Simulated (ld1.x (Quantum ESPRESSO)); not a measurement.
# Pseudopotential generation for germanium: ultrasoft, PBE, part 2 of 2

Task: generate the file, and judge it by its errors in other configurations, its logarithmic derivatives, its ghosts and its cutoff.

ld1.x (Quantum ESPRESSO) 7.5; PBE, scalar-relativistic. Earlier steps stand in the parts before.

## (3) Transferability test

The input, Ge.test.in:

```
 &input
   title='Ge', zed=32., rel=1, dft='PBE', iswitch=2,
   config='[Ar] 3d10 4s2 4p2'
 /
 &test
   file_pseudo='Ge.UPF', nconf=8,
   configts(1)='3d10 4s2 4p2',
   configts(2)='3d10 4s2 4p1',
   configts(3)='3d10 4s2 4p0',
   configts(4)='3d10 4s1 4p0',
   configts(5)='3d10 4s2 4p2.3',
   configts(6)='3d9 4s2 4p3',
   configts(7)='3d10 4s2 4p1.5',
   configts(8)='3d10 4s0 4p4'
 /
```

Command:

```sh
$ ld1.x < Ge.test.in > Ge.test.out
```

Ge.test.out, the pseudopotential blocks, each with the warnings that came before it:

```text
     ---------------------- Testing the pseudopotential ----------------------

     Ge
     scalar relativistic calculation

     atomic number is 32.00   valence charge is 14.00
     dft =PBE   lsd =0 sic =0 latt =0  beta=0.20 tr2=1.0E-14
     mesh =1207 r(mesh) = 100.41023 xmin = -7.00 dx = 0.01250

     n l     nl             e AE (Ry)        e PS (Ry)    De AE-PS (Ry)
     3 2     3D   1(10.00)       -2.15431       -2.15432        0.00001
     1 0     4S   1( 2.00)       -0.86222       -0.86222        0.00000
     2 1     4P   1( 2.00)       -0.28630       -0.28630        0.00000

     eps = 1.9E-17  iter =  6

     Etot =   -4197.669992 Ry,   -2098.834996 Ha,  -57112.209742 eV
     Etotps =  -198.981093 Ry,     -99.490546 Ha,   -2707.275687 eV

     Ekin =      63.456219 Ry,      31.728109 Ha,     863.365840 eV
     Encl =    -476.134627 Ry,    -238.067314 Ha,   -6478.141621 eV
     Ehrt =     170.599812 Ry,      85.299906 Ha,    2321.128682 eV
     Ecxc =     -38.338863 Ry,     -19.169432 Ha,    -521.626806 eV
     (Ecc =      -9.079857 Ry,      -4.539929 Ha,    -123.537748 eV)
     Epseu=      81.436367 Ry,      40.718183 Ha,    1107.998217 eV

     ---------------------- End of pseudopotential test ----------------------

     ---------------------- Testing the pseudopotential ----------------------

     Ge
     scalar relativistic calculation

     atomic number is 32.00   valence charge is 14.00
     dft =PBE   lsd =0 sic =0 latt =0  beta=0.20 tr2=1.0E-14
     mesh =1207 r(mesh) = 100.41023 xmin = -7.00 dx = 0.01250

     n l     nl             e AE (Ry)        e PS (Ry)    De AE-PS (Ry)
     3 2     3D   1(10.00)       -2.81637       -2.81635       -0.00002
     1 0     4S   1( 2.00)       -1.45956       -1.45954       -0.00003
     2 1     4P   1( 1.00)       -0.82628       -0.82631        0.00003

     eps = 1.6E-15  iter =  9

     Etot =   -4197.122869 Ry,   -2098.561434 Ha,  -57104.765750 eV
     Etotps =  -198.433887 Ry,     -99.216943 Ha,   -2699.830569 eV
     dEtot_ae =       0.547123 Ry
     dEtot_ps =       0.547206 Ry,   Delta E=      -0.000083 Ry

     Ekin =      63.121580 Ry,      31.560790 Ha,     858.812845 eV
     Encl =    -466.848916 Ry,    -233.424458 Ha,   -6351.803083 eV
     Ehrt =     161.846724 Ry,      80.923362 Ha,    2202.036855 eV
     Ecxc =     -37.902897 Ry,     -18.951449 Ha,    -515.695187 eV
     (Ecc =      -9.079857 Ry,      -4.539929 Ha,    -123.537748 eV)
     Epseu=      81.349623 Ry,      40.674811 Ha,    1106.818000 eV

     ---------------------- End of pseudopotential test ----------------------

     ---------------------- Testing the pseudopotential ----------------------

     Ge
     scalar relativistic calculation

     atomic number is 32.00   valence charge is 14.00
     dft =PBE   lsd =0 sic =0 latt =0  beta=0.20 tr2=1.0E-14
     mesh =1207 r(mesh) = 100.41023 xmin = -7.00 dx = 0.01250

     n l     nl             e AE (Ry)        e PS (Ry)    De AE-PS (Ry)
     3 2     3D   1(10.00)       -3.61570       -3.61628        0.00058
     1 0     4S   1( 2.00)       -2.14976       -2.14980        0.00003
     2 1     4P   1( 0.00)       -1.45571       -1.45594        0.00023

     eps = 9.7E-15  iter = 12

     Etot =   -4195.988126 Ry,   -2097.994063 Ha,  -57089.326796 eV
     Etotps =  -197.298886 Ry,     -98.649443 Ha,   -2684.388095 eV
     dEtot_ae =       1.681865 Ry
     dEtot_ps =       1.682207 Ry,   Delta E=      -0.000341 Ry

     Ekin =      62.635294 Ry,      31.317647 Ha,     852.196592 eV
     Encl =    -455.594869 Ry,    -227.797434 Ha,   -6198.683970 eV
     Ehrt =     151.998786 Ry,      75.999393 Ha,    2068.048834 eV
     Ecxc =     -37.393636 Ry,     -18.696818 Ha,    -508.766342 eV
     (Ecc =      -9.079857 Ry,      -4.539929 Ha,    -123.537748 eV)
     Epseu=      81.055539 Ry,      40.527770 Ha,    1102.816790 eV

     ---------------------- End of pseudopotential test ----------------------

     ---------------------- Testing the pseudopotential ----------------------

     Ge
     scalar relativistic calculation

     atomic number is 32.00   valence charge is 14.00
     dft =PBE   lsd =0 sic =0 latt =0  beta=0.20 tr2=1.0E-14
     mesh =1207 r(mesh) = 100.41023 xmin = -7.00 dx = 0.01250

     n l     nl             e AE (Ry)        e PS (Ry)    De AE-PS (Ry)
     3 2     3D   1(10.00)       -4.63739       -4.64069        0.00330
     1 0     4S   1( 1.00)       -2.97339       -2.97385        0.00045
     2 1     4P   1( 0.00)       -2.20993       -2.21068        0.00075

     eps = 1.2E-15  iter =  9

     Etot =   -4193.431031 Ry,   -2096.715516 Ha,  -57054.535744 eV
     Etotps =  -194.741307 Ry,     -97.370654 Ha,   -2649.590465 eV
     dEtot_ae =       4.238961 Ry
     dEtot_ps =       4.239786 Ry,   Delta E=      -0.000825 Ry

     Ekin =      62.820783 Ry,      31.410392 Ha,     854.720300 eV
     Encl =    -441.120557 Ry,    -220.560278 Ha,   -6001.750926 eV
     Ehrt =     140.327937 Ry,      70.163969 Ha,    1909.258853 eV
     Ecxc =     -36.727569 Ry,     -18.363785 Ha,    -499.704037 eV
     (Ecc =      -9.079857 Ry,      -4.539929 Ha,    -123.537748 eV)
     Epseu=      79.958098 Ry,      39.979049 Ha,    1087.885345 eV

     ---------------------- End of pseudopotential test ----------------------

     ---------------------- Testing the pseudopotential ----------------------

     Ge
     scalar relativistic calculation

     atomic number is 32.00   valence charge is 14.00
     dft =PBE   lsd =0 sic =0 latt =0  beta=0.20 tr2=1.0E-14
     mesh =1207 r(mesh) = 100.41023 xmin = -7.00 dx = 0.01250

     n l     nl             e AE (Ry)        e PS (Ry)    De AE-PS (Ry)
     3 2     3D   1(10.00)       -1.99138       -1.99140        0.00003
     1 0     4S   1( 2.00)       -0.70960       -0.70961        0.00001
     2 1     4P   1( 2.30)       -0.14906       -0.14906        0.00000

     eps = 1.3E-15  iter =  9

     Etot =   -4197.734933 Ry,   -2098.867466 Ha,  -57113.093307 eV
     Etotps =  -199.046039 Ry,     -99.523019 Ha,   -2708.159319 eV
     dEtot_ae =      -0.064941 Ry
     dEtot_ps =      -0.064946 Ry,   Delta E=       0.000005 Ry

     Ekin =      63.516488 Ry,      31.758244 Ha,     864.185842 eV
     Encl =    -478.416059 Ry,    -239.208029 Ha,   -6509.182082 eV
     Ehrt =     172.861945 Ry,      86.430973 Ha,    2351.906580 eV
     Ecxc =     -38.444771 Ry,     -19.222386 Ha,    -523.067758 eV
     (Ecc =      -9.079857 Ry,      -4.539929 Ha,    -123.537748 eV)
     Epseu=      81.436358 Ry,      40.718179 Ha,    1107.998098 eV

     ---------------------- End of pseudopotential test ----------------------

     Warning: n=3, l=2 expected 0 nodes, found 1
     ---------------------- Testing the pseudopotential ----------------------

     Ge
     scalar relativistic calculation

     atomic number is 32.00   valence charge is 14.00
     dft =PBE   lsd =0 sic =0 latt =0  beta=0.20 tr2=1.0E-14
     mesh =1207 r(mesh) = 100.41023 xmin = -7.00 dx = 0.01250

     n l     nl             e AE (Ry)        e PS (Ry)    De AE-PS (Ry)
     3 2     3D   1( 9.00)       -2.87521       -2.88359        0.00838  !
     1 0     4S   1( 2.00)       -1.03148       -1.02779       -0.00369
     2 1     4P   1( 3.00)       -0.37973       -0.38067        0.00094

     eps = 3.3E-15  iter = 17

     Etot =   -4195.492471 Ry,   -2097.746235 Ha,  -57082.583060 eV
     Etotps =  -196.795668 Ry,     -98.397834 Ha,   -2677.541466 eV
     dEtot_ae =       2.177521 Ry
     dEtot_ps =       2.185425 Ry,   Delta E=      -0.007904 Ry

     Ekin =      66.756874 Ry,      33.378437 Ha,     908.273539 eV
     Encl =    -463.194053 Ry,    -231.597027 Ha,   -6302.076145 eV
     Ehrt =     162.953993 Ry,      81.476996 Ha,    2217.102018 eV
     Ecxc =     -37.254881 Ry,     -18.627440 Ha,    -506.878477 eV
     (Ecc =      -9.079857 Ry,      -4.539929 Ha,    -123.537748 eV)
     Epseu=      73.942400 Ry,      36.971200 Ha,    1006.037600 eV

     ---------------------- End of pseudopotential test ----------------------

     ---------------------- Testing the pseudopotential ----------------------

     Ge
     scalar relativistic calculation

     atomic number is 32.00   valence charge is 14.00
     dft =PBE   lsd =0 sic =0 latt =0  beta=0.20 tr2=1.0E-14
     mesh =1207 r(mesh) = 100.41023 xmin = -7.00 dx = 0.01250

     n l     nl             e AE (Ry)        e PS (Ry)    De AE-PS (Ry)
     3 2     3D   1(10.00)       -2.46527       -2.46524       -0.00003
     1 0     4S   1( 2.00)       -1.14653       -1.14652       -0.00001
     2 1     4P   1( 1.50)       -0.54268       -0.54268        0.00001

     eps = 2.3E-16  iter =  9

     Etot =   -4197.464058 Ry,   -2098.732029 Ha,  -57109.407861 eV
     Etotps =  -198.775127 Ry,     -99.387564 Ha,   -2704.473379 eV
     dEtot_ae =       0.205934 Ry
     dEtot_ps =       0.205966 Ry,   Delta E=      -0.000031 Ry

     Ekin =      63.312135 Ry,      31.656068 Ha,     861.405480 eV
     Encl =    -471.776554 Ry,    -235.888277 Ha,   -6418.847014 eV
     Ehrt =     166.410186 Ry,      83.205093 Ha,    2264.125925 eV
     Ecxc =     -38.133765 Ry,     -19.066883 Ha,    -518.836305 eV
     (Ecc =      -9.079857 Ry,      -4.539929 Ha,    -123.537748 eV)
     Epseu=      81.412871 Ry,      40.706435 Ha,    1107.678535 eV

     ---------------------- End of pseudopotential test ----------------------

     ---------------------- Testing the pseudopotential ----------------------

     Ge
     scalar relativistic calculation

     atomic number is 32.00   valence charge is 14.00
     dft =PBE   lsd =0 sic =0 latt =0  beta=0.20 tr2=1.0E-14
     mesh =1207 r(mesh) = 100.41023 xmin = -7.00 dx = 0.01250

     n l     nl             e AE (Ry)        e PS (Ry)    De AE-PS (Ry)
     3 2     3D   1(10.00)       -2.40106       -2.40161        0.00055
     1 0     4S   1( 0.00)       -0.99555       -0.99583        0.00028
     2 1     4P   1( 4.00)       -0.38263       -0.38261       -0.00002

     eps = 5.1E-15  iter = 14

     Etot =   -4196.479660 Ry,   -2098.239830 Ha,  -57096.014458 eV
     Etotps =  -197.790363 Ry,     -98.895182 Ha,   -2691.074982 eV
     dEtot_ae =       1.190331 Ry
     dEtot_ps =       1.190730 Ry,   Delta E=      -0.000398 Ry

     Ekin =      64.688681 Ry,      32.344340 Ha,     880.134338 eV
     Encl =    -472.652438 Ry,    -236.326219 Ha,   -6430.764032 eV
     Ehrt =     167.644918 Ry,      83.822459 Ha,    2280.925311 eV
     Ecxc =     -38.132338 Ry,     -19.066169 Ha,    -518.816886 eV
     (Ecc =      -9.079857 Ry,      -4.539929 Ha,    -123.537748 eV)
     Epseu=      80.660814 Ry,      40.330407 Ha,    1097.446287 eV

     ---------------------- End of pseudopotential test ----------------------
```

The tests as a table, with energies relative to 3d10 4s2 4p2. A star marks tests that logged a warning.

| valence configuration | charge | ΔE all-electron (eV) | error AE − PS (meV) |
| --- | --- | --- | --- |
| 3d10 4s2 4p1 | +1 | 7.444 | -1.1 |
| 3d10 4s2 4p0 | +2 | 22.883 | -4.6 |
| 3d10 4s1 4p0 | +3 | 57.674 | -11 |
| 3d10 4s2 4p2.3 | -0.3 | -0.884 | +0.1 |
| 3d9 4s2 4p3 * | 0 | 29.627 | -108 |
| 3d10 4s2 4p1.5 | +0.5 | 2.802 | -0.4 |
| 3d10 4s0 4p4 | 0 | 16.195 | -5.4 |

## (4) Logarithmic derivatives

Taken from the files of the generation run. The phase is arctan(r·u′/u) with u = r·R, unwrapped, with energies in Ry. A pole is an energy at which the radial function vanishes at the test radius. The pseudo phase is shifted by a multiple of π to meet the all-electron one at the reference energy. Levels narrower than the energy grid can be missing from the poles. The last column is the largest difference on the grid between −1 and +1 Ry.

```tsv
channel	radius (bohr)	reference (Ry)	poles AE	poles PS	window around the reference with phases within 0.05 rad (Ry)	largest difference near zero (rad)
s	2.66	-0.86	-0.04	-0.04	the whole range	0.000
p	2.66	-0.29	1.06	1.06, 4.84	below 2.9	0.000
d	2.66	-2.15	-2.14, 3.01	-2.14, 3.02	the whole range	0.000
```

Phases (rad) along the scan:

| E (Ry) | d AE | d PS | s AE | s PS |
| --- | --- | --- | --- | --- |
| -4.00 | 1.384 | 1.384 | 1.351 | 1.351 |
| -3.52 | 1.371 | 1.371 | 1.329 | 1.329 |
| -3.04 | 1.355 | 1.355 | 1.298 | 1.298 |
| -2.56 | 1.329 | 1.329 | 1.250 | 1.250 |
| -2.08 | -1.738 | -1.738 | 1.161 | 1.161 |
| -1.60 | -1.833 | -1.833 | 0.936 | 0.936 |
| -1.12 | -1.879 | -1.879 | -0.140 | -0.140 |
| -0.64 | -1.944 | -1.944 | -1.290 | -1.290 |
| -0.16 | -2.054 | -2.054 | -1.537 | -1.537 |
| 0.32 | -2.293 | -2.293 | -1.644 | -1.644 |
| 0.80 | -2.981 | -2.981 | -1.721 | -1.721 |
| 1.28 | -4.007 | -4.007 | -1.799 | -1.799 |
| 1.76 | -4.416 | -4.416 | -1.903 | -1.904 |
| 2.24 | -4.580 | -4.580 | -2.091 | -2.092 |
| 2.72 | -4.671 | -4.671 | -2.559 | -2.565 |
| 3.20 | -4.735 | -4.735 | -3.587 | -3.599 |
| 3.68 | -4.790 | -4.790 | -4.195 | -4.201 |
| 4.16 | -4.847 | -4.848 | -4.418 | -4.421 |
| 4.64 | -4.920 | -4.921 | -4.525 | -4.528 |

## (5) Plane-wave convergence, by spherical Bessel functions

A separate test, outside the generator: the pseudo-atom's Hamiltonian at the reference potential is diagonalised in spherical Bessel functions j_l(qr) that vanish at 20 bohr, with q² up to the cutoff.

All-electron valence levels (Ry): 4s -0.8622, 4p -0.2863, 3d -2.1543. The lowest levels of each channel (Ry) by cutoff; the last column sums, over occupied levels, occupation times the distance from the level at 400 Ry. A positive value at high cutoff is not a bound level.

| cutoff (Ry) | s #1 | s #2 | p #1 | d #1 | f #1 | Σ f·Δε (mRy) |
| --- | --- | --- | --- | --- | --- | --- |
| 8 | -0.8613 | -0.0331 | -0.2843 | 0.0476 | 0.1080 | 22025.6 |
| 15 | -0.8622 | -0.0333 | -0.2863 | -0.3727 | 0.1080 | 17816.5 |
| 21 | -0.8622 | -0.0333 | -0.2863 | -1.1979 | 0.1080 | 9564.7 |
| 35 | -4.2636 | -0.8622 | -0.2863 | -1.9359 | 0.1080 | 2184.6 |
| 45 | -5.4069 | -0.8622 | -0.2863 | -2.0845 | 0.1080 | 698.1 |
| 60 | -5.9784 | -0.8622 | -0.2863 | -2.1444 | 0.1080 | 99.7 |
| 80 | -6.1327 | -0.8622 | -0.2863 | -2.1532 | 0.1080 | 11.4 |
| 90 | -6.1577 | -0.8622 | -0.2863 | -2.1534 | 0.1080 | 9.6 |
| 110 | -6.1679 | -0.8622 | -0.2863 | -2.1538 | 0.1080 | 4.8 |
| 140 | -6.1700 | -0.8622 | -0.2863 | -2.1542 | 0.1080 | 1.2 |
| 160 | -6.1701 | -0.8622 | -0.2863 | -2.1542 | 0.1080 | 1.0 |
| 200 | -6.1702 | -0.8622 | -0.2863 | -2.1543 | 0.1080 | 0.2 |
| 400 | -6.1702 | -0.8622 | -0.2863 | -2.1543 | 0.1080 | 0.0 |

The sum stays within 10 mRy from 90 Ry and within 1 mRy from 160 Ry. The sum leaves out empty levels, which can need more. Ghost test: ghost state, bound below the all-electron valence or empty levels of the same l: s at -83.9 eV.

## (6) Results

This closing draws on all 2 parts.

| quantity | value |
| --- | --- |
| cutoffs for 10 and 1 mRy, occupied levels | 90 Ry and 160 Ry |
| bound ghosts | s at -83.95 eV |
| largest test error (AE − PS) | -108 meV, for 3d9 4s2 4p3 (this test logged a warning) |
| largest phase difference near zero energy, channels read | 0.000 rad |
| lowest eigenvalue of the overlap (Bessel basis) | 0.166 (d) |
| density cutoff estimated by the generator | 685 Ry |

What this shows: It has a bound ghost (s), a state that the atom doesn't have, and that rules the file out. The worst unpolarised test, 3d9 4s2 4p3, is off by 108 meV on 29.6 eV; by total energies transferability rates as poor. The potential is hard: the looser tolerance needs 90 Ry. The slowest occupied level is 3d: taken alone it needs 90 Ry to come within 1 mRy, against 10 Ry for 4p. Near zero energy the phases of the channels with partial waves agree within 0.001 rad. All of this concerns the isolated atom, not yet a solid.

Run time: the run behind this took 1.8 s (wall time) on one thread of Arm Neoverse V1. The machine was shared with other jobs.
